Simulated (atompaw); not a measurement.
# Cl: generating and testing a PAW (atompaw) potential

Aim: build the potential from the settings below, then test how well it stands in for the atom: scattering, ghost states and the plane-wave cutoff that it needs.

Program: atompaw 4.2.0.5. Reference atom: PBE, scalar-relativistic, spherical and spin-unpolarised. All values are calculated.

### Step 1. Starting point

The settings as typed:

```
element                 : chlorine (Cl, Z = 17)
type                    : PAW
frozen core             : [Ne]
valence charge          : 7
reference configuration : 3s2 3p3 (charge +2)
partial waves           : 3s (bound): rc 1.55 bohr; 3s channel at -2.1 Ry: rc 1.55 bohr; 3p (bound): rc 1.55 bohr; 3p channel at 3 Ry: rc 1.55 bohr; 3d channel at 0.05 Ry: rc 1.25 bohr; 3d channel at 2.6 Ry: rc 1.25 bohr
local potential         : bessel scheme, radius 1.30 bohr
core correction         : smooth core density matched at 0.80 bohr
augmentation charge     : gaussian compensation charge, radius 1.25 bohr; PAW radius 1.55 bohr; waves and projectors: custom rrkj gramschmidtortho
```

The outer shells as boxes (Hund's rule for the drawing; the calculation is spin-unpolarised):

```
[Ne] core
3s [↑↓]
3p [↑ ][↑ ][↑ ]
```

An earlier all-electron run gives the scale for the radii.

All-electron outer shells of the reference configuration (PBE, scalar-relativistic, ld1.x):

```tsv
shell	level (eV)	outermost node (bohr)	outermost maximum (bohr)
3s	-44.92	0.55	1.24
3p	-31.68	0.53	1.36
3d	-13.97	–	1.66
4f	-3.81	–	6.23
```

### Step 2. Generating the potential

Cl.input

```
Cl 17
GGA-PBE scalarrelativistic loggrid 1500 logderivrange -5 5 251
3 3 0 0 0 0
3 1 3
0 0 0
c
c
v
c
v
2
1.55 1.25 1.30 0.80
y
-2.1
n
y
3
n
y
0.05
y
2.6
n
custom rrkj gramschmidtortho gaussian
bessel
1.55
1.55
1.55
1.55
1.25
1.25
PWSCFOUT
UPFDX 0.0125d0 UPFXMIN -7.d0 UPFZMESH 17.d0
END
```

The run is started by

```bash
atompaw < Cl.input > Cl.log
```

The output, the file Cl (summary file):

```text
 Completed calculations for Cl (AE)

 Exchange-correlation type: GGA, Perdew-Burke-Ernzerhof

 Radial integration grid is logarithmic 
 r0 =   4.7245608E-04 h =   8.0317534E-03   n =      1500 rmax =   8.0000000E+01

 Scalar relativistic calculation

 AEatom converged in  21 iterations
   nz     =  17.00
   delta  =       1.142138071617E-17

 All Electron Orbital energies:         
  n  l      occupancy      energy
  1  0      2.0000000E+00 -2.0432577E+02
  2  0      2.0000000E+00 -2.0622653E+01
  3  0      2.0000000E+00 -3.3013264E+00
  2  1      6.0000000E+00 -1.6140702E+01
  3  1      3.0000000E+00 -2.3287904E+00

 Total energy
   Total                    :     -919.97652563170732

 ---
 Completed calculations for Cl (SC)

 Exchange-correlation type: GGA, Perdew-Burke-Ernzerhof

 Radial integration grid is logarithmic 
 r0 =   4.7245608E-04 h =   8.0317534E-03   n =      1500 rmax =   8.0000000E+01

 Scalar relativistic calculation

 SCatom converged in   1 iterations
   nz     =  17.00
   delta  =       1.699391081061E-18

 Valence Electron Orbital energies:         
  n  l      occupancy      energy
   3  0      2.0000000E+00 -3.3013264E+00
   3  1      3.0000000E+00 -2.3287904E+00

 Total energy
   Total                    :     -919.97652563183135
   Valence                  :      -76.33580283142889

 PAW parameters: 
       lmax =            2
         rc =    1.5498169608639323     
        irc =         1009
   rc_shape =    1.2576444026125246     
    rc_vloc =    1.3091970412564662     
    rc_core =   0.80191623003186829     
   Vloc: truncated form - Vps(r)=A.sin(qr)/r for r<rc
   Projector type: RRKJ pseudization + Gram-Schmidt ortho.
   Gaussian compensation charge shape with gausstol =   1.0000E-04

 Number of basis functions     6
 No.   n  nodes  l      Energy         Cp coeff         Occ
  1    3    2    0   -0.3301326E+01  0.1000000E+01  0.2000000E+01
  2  999    3    0   -0.2100000E+01  0.6781532E-02  0.0000000E+00
  3    3    1    1   -0.2328790E+01  0.1000000E+01  0.3000000E+01
  4  999    2    1    0.3000000E+01  0.2578936E+00  0.0000000E+00
  5  999    0    2    0.5000000E-01  0.1000000E+01  0.0000000E+00
  6  999    1    2    0.2600000E+01 -0.2843313E-02  0.0000000E+00

 Eigenvalues of overlap operator (in the basis of projectors):
    1        4.49544084E-03
    2        8.00674613E-02
    3        3.21835409E-01
    4        6.86105384E-01
    5        1.62808265E+00
    6        4.03897652E+00

 Orbital leakage outside PAW augmentation regions
   orb  is_core?  %out_of_sphere
   1 0    T           0.00
   2 0    T           0.01
   3 0    F          37.53
   2 1    T           0.03
   3 1    F          48.37

 Summary of PAW energies
   Total valence energy     :    -76.33586817894209
   Smooth energy            :     78.63035534646505
   One center               :   -154.96622352540714
   Smooth kinetic           :     10.56222799076564
   Vloc energy              :      9.15347264795058
   Smooth exch-corr         :    -11.51460675344217
   One-center xc            :    -43.05160231960308
```

It took 0.63 s on 1 thread of Intel Xeon 6975P-C, shared host.

All-electron and pseudo partial waves u(r) = r·R(r), from the program's wave files:

```
r (bohr)    3p AE   3p PS    3s AE   3s PS
   0.060  -0.1109  0.0060   0.2367  0.0889
   0.119  -0.2696  0.0233   0.0075  0.1754
   0.179  -0.3768  0.0520  -0.2521  0.2616
   0.238  -0.4118  0.0902  -0.4125  0.3439
   0.298  -0.3856  0.1378  -0.4652  0.4242
   0.358  -0.3140  0.1928  -0.4275  0.5005
   0.417  -0.2152  0.2524  -0.3299  0.5708
   0.477  -0.0989  0.3167  -0.1938  0.6371
   0.537   0.0236  0.3830  -0.0404  0.6976
   0.596   0.1430  0.4481   0.1137  0.7512
   0.656   0.2589  0.5127   0.2642  0.7994
   0.715   0.3642  0.5730   0.4001  0.8405
   0.775   0.4608  0.6298   0.5227  0.8759
   0.835   0.5462  0.6811   0.6281  0.9047
   0.894   0.6189  0.7253   0.7146  0.9269
   0.954   0.6817  0.7636   0.7860  0.9434
   1.013   0.7328  0.7944   0.8404  0.9539
   1.073   0.7743  0.8190   0.8808  0.9590
   1.133   0.8059  0.8370   0.9076  0.9589
   1.192   0.8282  0.8487   0.9221  0.9540
   1.252   0.8427  0.8551   0.9265  0.9444
   1.312   0.8499  0.8566   0.9217  0.9307
   1.371   0.8507  0.8537   0.9096  0.9133
   1.431   0.8459  0.8468   0.8909  0.8920
   1.490   0.8364  0.8366   0.8676  0.8677
   1.550   0.8227  0.8227   0.8398  0.8398
```

### Step 3. Scattering by logarithmic derivatives

Taken from the files of the generation run. The phase is arctan(r·u′/u) with u = r·R, unwrapped, with energies in Ry. A pole is an energy at which the radial function vanishes at the test radius. The pseudo phase is shifted by a multiple of π to meet the all-electron one at the reference energy. Levels narrower than the energy grid can be missing from the poles. The last column is the largest difference on the grid between −1 and +1 Ry.

```tsv
channel	radius (bohr)	reference (Ry)	poles AE	poles PS	window around the reference with phases within 0.05 rad (Ry)	largest difference near zero (rad)
s	1.55	-3.30	0.66	0.66	the whole range	0.001
p	1.55	-2.33	1.94	1.94	the whole range	0.000
d	1.55	0.05	2.85	2.85	the whole range	0.000
```

Phases (rad) along the scan:

```
E (Ry)    s AE    s PS    d AE    d PS
 -5.00   0.701   0.701   1.215   1.215
 -4.52   0.414   0.414   1.187   1.187
 -4.04  -0.025  -0.025   1.152   1.152
 -3.56  -0.518  -0.518   1.106   1.107
 -3.08  -0.886  -0.886   1.045   1.046
 -2.60  -1.115  -1.115   0.959   0.959
 -2.12  -1.258  -1.258   0.828   0.828
 -1.64  -1.354  -1.354   0.615   0.615
 -1.16  -1.422  -1.422   0.256   0.256
 -0.68  -1.473  -1.474  -0.264  -0.264
 -0.20  -1.514  -1.514  -0.749  -0.748
  0.28  -1.548  -1.548  -1.060  -1.060
  0.76  -1.576  -1.577  -1.245  -1.245
  1.24  -1.602  -1.602  -1.364  -1.364
  1.72  -1.625  -1.626  -1.446  -1.446
  2.20  -1.646  -1.648  -1.507  -1.507
  2.68  -1.667  -1.669  -1.556  -1.556
  3.16  -1.688  -1.691  -1.597  -1.597
  3.64  -1.708  -1.714  -1.633  -1.633
  4.12  -1.730  -1.738  -1.668  -1.668
  4.60  -1.753  -1.765  -1.702  -1.701
```

### Step 4. Cutoff and ghost test in a Bessel basis

This step uses the generator's waves and projectors in a separate script. Basis: spherical Bessel functions vanishing at 20 bohr, q² up to the cutoff; potential fixed at the reference.

All-electron valence levels (Ry): 3s -3.3013, 3p -2.3288. The lowest levels of each channel (Ry) by cutoff; the last column sums, over occupied levels, occupation times the distance from the level at 400 Ry. A positive value at high cutoff is not a bound level.

```
cutoff (Ry)     s #1     p #1     d #1     f #1  Σ f·Δε (mRy)
          8  -3.2976  -2.1700  -0.8017  -0.2796         484.3
         12  -3.3008  -2.2777  -0.8631  -0.2800         154.7
         18  -3.3009  -2.3184  -0.9259  -0.2801          32.5
         25  -3.3011  -2.3272  -0.9669  -0.2801           5.7
         35  -3.3013  -2.3287  -1.0071  -0.2801           0.6
         45  -3.3013  -2.3288  -1.0213  -0.2801           0.4
        400  -3.3014  -2.3289  -1.0266  -0.2801           0.0
```

The sum stays within 10 mRy from 25 Ry and within 1 mRy from 35 Ry. The sum leaves out empty levels, which can need more. Ghost test: no level below the all-electron spectrum of its channel (s, p, d, f tested).

### Step 5. What came out

```
                                                quantity             value
               cutoffs for 10 and 1 mRy, occupied levels   25 Ry and 35 Ry
                                            bound ghosts        none found
largest phase difference near zero energy, channels read         0.001 rad
         lowest eigenvalue of the overlap (Bessel basis)         0.433 (s)
        share of valence orbitals outside the PAW sphere  3s 38 %, 3p 48 %
                                                UPF file           written
```

**Reading.** It counts as soft on the atom at that tolerance, with 25 Ry needed at the looser tolerance. The slowest occupied level is 3p: taken alone it needs 30 Ry to come within 1 mRy, against 12 Ry for 3s. No bound ghost shows below the valence levels. Near zero energy the phases of the channels with partial waves agree within 0.001 rad.
